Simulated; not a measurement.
**MnCH2 (sextet): wave-function methods side by side at distance Mn1–C2 = 3.738 Å, def2-SVP**

One table from this session's results is given with a row withheld; the runs are named, their logs left out.

The runs use an electronic-structure code, Gaussian basis; def2-SVP, core rule «outside noble gas», up to 10 orbitals frozen.

The runs, in order: UHF; CCSD(T) on ROHF; CCSD(T) on UHF; CISD; CCSDT(Q) on ROHF; CCSDT(Q) on UHF; CASSCF and MRCISD+Q, 7 electrons in 7 orbitals; CASSCF and NEVPT2, 7 electrons in 7 orbitals.

19 further runs of the same task are left out: 2 for a mislabelled method, 1 for a known fault of the program, 13 that didn't finish, 3 set aside as unsound or not needed.

## The geometry

The geometry derives from a PBE0/def2-TZVP stationary point (not a proven minimum). One bond is set to the value named and the two fragments are kept rigid.

4 atoms, charge 0, spin multiplicity 6.

Atoms are counted from 1 here; the program's logs count them from 0.

Bond lengths: C2–H3 1.096 Å, C2–H4 1.096 Å. Angles: H3–C2–H4 108.7°.

Geometry (Å):

```xyz
4
charge 0, multiplicity 6
Mn    0.00000    0.00000    3.12280
C     0.00000    0.00000   -0.61520
H     0.00000    0.89046   -1.25380
H     0.00000   -0.89046   -1.25380
```

The first run:

File in.yaml:

```yaml
crystal:
  periodic: [false, false, false]
  atoms:
    - {symbol: Mn, position_ang: [0.000000, 0.000000, 3.122803]}
    - {symbol: C, position_ang: [0.000000, 0.000000, -0.615197]}
    - {symbol: H, position_ang: [0.000000, 0.890458, -1.253803]}
    - {symbol: H, position_ang: [0.000000, -0.890458, -1.253802]}
basis:
  gaussian: {orbitals: def2-SVP}
magnetization: {spin_polarized: true, initial_magnetization: 5}
hamiltonian: {xc: hf}
output: {orbitals: {seedname: orbitals}}
```

Launch:

```bash
> dft run in.yaml --threads 1 --pin off --events-out ev --progress --plain --max-ram 2393MiB
```

Steps of the session up to this table: UHF; CCSD(T) on ROHF; CCSD(T) on UHF; CISD; CCSDT(Q) on ROHF; CCSDT(Q) on UHF; CASSCF and MRCISD+Q, 7 electrons in 7 orbitals; CASSCF and NEVPT2, 7 electrons in 7 orbitals.

One table of the session follows, with a row left open; its other results are not shown here.

| method | from RCCSDT(Q) (kcal/mol) |
| --- | --- |
| ROHF | +144.60 |
| UHF | +129.30 |
| RMP2 | +30.20 |
| UMP2 | +22.41 |
| CISD | +16.47 |
| RCCSD | +3.94 |
| UCCSD | -1.54 |
| RCCSD(T) | +0.84 |
| UCCSD(T) | -5.09 |
| RCCSDT | ? |
| UCCSDT | -9.87 |
| RCCSDT(Q) | 0 |
| UCCSDT(Q) | -11.32 |
| CASSCF pair | +132.28 |
| NEVPT2 pair | +32.24 |
| MRCISD pair | +12.77 |
| MRCISD+Q pair | +1.42 |

Estimate the missing values for RCCSDT.

As computed: from RCCSDT(Q) (kcal/mol): +0.11. In the column «from RCCSDT(Q) (kcal/mol)» it lies between RCCSDT(Q) (0) and RCCSD(T) (+0.84).

The program flags UCCSD(T), UCCSDT(Q) as in doubt (see the logs), so those rows may rest on another solution; read them beside their warnings.

Limits of these values: The determinant is far from a pure spin state, so its energy mixes those of several spin states (harmless only where they are near-degenerate, as at dissociation). The program flags UCCSD(T), UCCSDT(Q) as in doubt, so those rows may rest on another solution; read them beside their warnings. Restricted and unrestricted rows rest on different reference determinants; where their highest levels disagree by more than a few hundredths of an eV, they describe different states and don't form one ladder. Warnings in the runs' records: large orbital response.

Cost: 8 timed runs behind this (inputs of 4 atoms) needed 4.2 s to 5.3 min of wall time each (median 21 s), on one thread of Intel Xeon Platinum 8488C. For example: CCSD(T)/def2-SVP (2 runs), 21 to 40 s each; CCSDT(Q)/def2-SVP (2 runs), 1.7 to 5.3 min each. Each time covers all that its run computed. The hosts were shared with other jobs. The program was a development build.
